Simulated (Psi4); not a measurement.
# GeH4 (SMILES [H][Ge]([H])([H])[H]) at OMP2/cc-pVTZ (density fitting for correlation)

Aim: the energy change on altering one bond length of GeH4 at OMP2/cc-pVTZ (density fitting for correlation), from 2 runs. 

Program for the calculation: Psi4 1.11.

1 further run of the same task is left out (it didn't finish).

## (1) Starting point

GeH4 has 5 atoms, charge 0, and is taken as a singlet. SMILES: `[H][Ge]([H])([H])[H]`. The shape comes from GFN2-xTB, which is rough for such elements, and wasn't checked as a minimum.

Bond lengths: Ge1–H2 1.482 Å, Ge1–H3 1.483 Å, Ge1–H4 1.482 Å, Ge1–H5 1.483 Å. Angles: H2–Ge1–H3 109.4°, H2–Ge1–H4 109.5°, H2–Ge1–H5 109.5°, H3–Ge1–H4 109.6°, H3–Ge1–H5 109.5°, H4–Ge1–H5 109.4°.

## (2) A single-point energy at OMP2/cc-pVTZ (density fitting for correlation)

File job.dat:

```
memory 1.6 GB

molecule {
  Ge     0.00022677     0.00083148    -0.00041574
  H      0.02169406    -0.03429853     2.80042294
  H      2.63597897     0.01895395    -0.95147710
  H     -1.33718910     2.29403303    -0.89501209
  H     -1.32071069    -2.27951993    -0.95351801
  units au
  symmetry c1
}

set {
  puream true
  e_convergence 1e-09
  d_convergence 1e-08
  scf_type pk
  num_frozen_docc 9
}

e, wfn = energy('omp2/cc-pVTZ', return_wfn=True)
print_variables()
```

On the command line:

```
$ psi4 -n 1 job.dat job.out
```

job.out:

```text
[...]
  Running in c1 symmetry.
[...]
  Nuclear repulsion =   46.996950828299795
[...]
  Multiplicity = 1
[...]
  Nalpha       = 18
  Nbeta        = 18
[...]
    Number of basis functions: 99
[...]
   @RHF iter   1: -2076.57609611596672   -2.74572e+00   2.08448e-02 ADIIS/DIIS
[...]
   @RHF iter   9: -2077.71418359784411   -4.09273e-12   2.24287e-09 DIIS
[...]
    Orbital Energies [Eh]
    ---------------------
    Doubly Occupied:
       1A   -405.212245     2A    -52.122448     3A    -46.209301
       4A    -46.209299     5A    -46.209295     6A     -7.169005
       7A     -5.144266     8A     -5.144261     9A     -5.144257
      10A     -1.619971    11A     -1.619964    12A     -1.619959
      13A     -1.615687    14A     -1.615673    15A     -0.749723
      16A     -0.479064    17A     -0.478844    18A     -0.478706
[...]
  @RHF Final Energy: -2077.71418359784411
   => Energetics <=
    Nuclear Repulsion Energy =             46.9969508282997950
    One-Electron Energy =               -2991.7383288900414300
    Two-Electron Energy =                 867.0271944638976720
    Total Energy =                      -2077.7141835978441122
[...]
 Multipole Moments:
 ------------------------------------------------------------------------------------
     Multipole            Electronic (a.u.)      Nuclear  (a.u.)        Total (a.u.)
 ------------------------------------------------------------------------------------
 L = 1.  Multiply by 2.5417464519 to convert [e a0] to [Debye]
 Dipole X            :          0.0008322           -0.0006061            0.0002261
 Dipole Y            :          0.0032902           -0.0022224            0.0010678
 Dipole Z            :         -0.0014727            0.0011112           -0.0003615
 Magnitude           :                                                    0.0011498
[...]
	Warning: cc_lambda option is changed to TRUE
	For this residual convergence, default PCG convergence is:     1.00e-07
[...]
	DF-MP2 Total Energy (a.u.)         : -2077.94023189453264
[...]
	DF-MP2 Total Energy (a.u.)         : -2077.94647360872477
[...]
	DF-OMP2 Total Energy (a.u.)        : -2077.94647360872159
[...]
```

Run time: 54 s. Hardware: 1 thread of Intel Xeon Platinum 8259CL at 2.50GHz (Skylake/Cascade Lake), shared host; peak memory 1.2 GiB.

## (3) The distorted shape at the same level

File calc.dat:

```
memory 1.6 GB

molecule mol {
  Ge     0.849375    -1.455736     0.567846
  H      0.860735    -1.474326     2.049986
  H      2.244155    -1.446146     0.064566
  H     -0.707610     1.213950    -0.473620
  H      0.150365    -2.662446     0.063486
  symmetry c1
}

set reference rhf
set puream true
set e_convergence 1e-09
set d_convergence 1e-08
set scf_type pk
set num_frozen_docc 9

E, wfn = energy("omp2/cc-pVTZ", return_wfn=True)
print_variables()
```

On the command line:

```
$ psi4 -n 1 calc.dat calc.out
```

calc.out:

```text
[...]
  Running in c1 symmetry.
[...]
  Nuclear repulsion =   40.506815243798748
[...]
  Multiplicity = 1
[...]
  Nalpha       = 18
  Nbeta        = 18
[...]
    Number of basis functions: 99
[...]
   @RHF iter   1: -2075.98523945677607   -2.58800e+00   2.13643e-02 DIIS/ADIIS
[...]
   @RHF iter  10: -2077.53484729842421   -6.32099e-11   9.88300e-09 DIIS
[...]
    Orbital Energies [Eh]
    ---------------------
    Doubly Occupied:
       1A   -405.289588     2A    -52.196888     3A    -46.285120
       4A    -46.283173     5A    -46.283171     6A     -7.241854
       7A     -5.218950     8A     -5.215092     9A     -5.215088
      10A     -1.693362    11A     -1.692646    12A     -1.692642
      13A     -1.686155    14A     -1.686146    15A     -0.765545
      16A     -0.521995    17A     -0.521909    18A     -0.297063
[...]
  @RHF Final Energy: -2077.53484729842421
   => Energetics <=
    Nuclear Repulsion Energy =             40.5068152437987479
    One-Electron Energy =               -2976.5105434429938214
    Two-Electron Energy =                 858.4688809007705004
    Total Energy =                      -2077.5348472984242107
[...]
 Multipole Moments:
 ------------------------------------------------------------------------------------
     Multipole            Electronic (a.u.)      Nuclear  (a.u.)        Total (a.u.)
 ------------------------------------------------------------------------------------
 L = 1.  Multiply by 2.5417464519 to convert [e a0] to [Debye]
 Dipole X            :          1.6081015           -0.8585100            0.7495914
 Dipole Y            :         -2.7542196            1.4687835           -1.2854362
 Dipole Z            :          1.0742569           -0.5727401            0.5015168
 Magnitude           :                                                    1.5702715
[...]
	Warning: cc_lambda option is changed to TRUE
	For this residual convergence, default PCG convergence is:     1.00e-07
[...]
	DF-MP2 Total Energy (a.u.)         : -2077.76990767764619
[...]
	DF-MP2 Total Energy (a.u.)         : -2077.78156314821172
[...]
	DF-OMP2 Total Energy (a.u.)        : -2077.78156314826037
[...]
```

Run time: 75 s. Hardware: 1 thread of Intel Xeon Platinum 8259CL at 2.50GHz (Skylake/Cascade Lake), shared host; peak memory 1.2 GiB.

## (4) Outcome

At OMP2/cc-pVTZ (density fitting for correlation), 9 core orbitals frozen:

| quantity | value |
| --- | --- |
| first shape: total energy | -2077.94647 Eh |
| first shape: HOMO energy (Hartree–Fock orbitals) | -13.03 eV |
| first shape: LUMO energy (Hartree–Fock orbitals) | 3.96 eV |
| first shape: HOMO–LUMO gap (Hartree–Fock orbitals) | 16.99 eV |
| first shape: correlation energy (9 core orbitals frozen) | -232.3 mEh |
| distorted shape: total energy | -2077.78156 Eh |
| distorted shape: HOMO energy (Hartree–Fock orbitals) | -8.08 eV |
| distorted shape: LUMO energy (Hartree–Fock orbitals) | -1.00 eV |
| distorted shape: HOMO–LUMO gap (Hartree–Fock orbitals) | 7.08 eV |
| distorted shape: correlation energy (9 core orbitals frozen) | -246.7 mEh |
| energy change with the Ge1–H4 bond stretched from 1.482 to 3.261 Å | 4.487 eV |

In words: One bond (distorted shape) is far stretched, which a spin-restricted single reference describes badly; perturbation theory on it can break down and give far too much correlation. With the Ge1–H4 bond stretched from 1.482 to 3.261 Å the energy rises by 4.49 eV (433 kJ/mol). The first shape isn't relaxed at this level, so the change isn't measured from a minimum. A restricted reference can't describe the breaking bond well at this length.
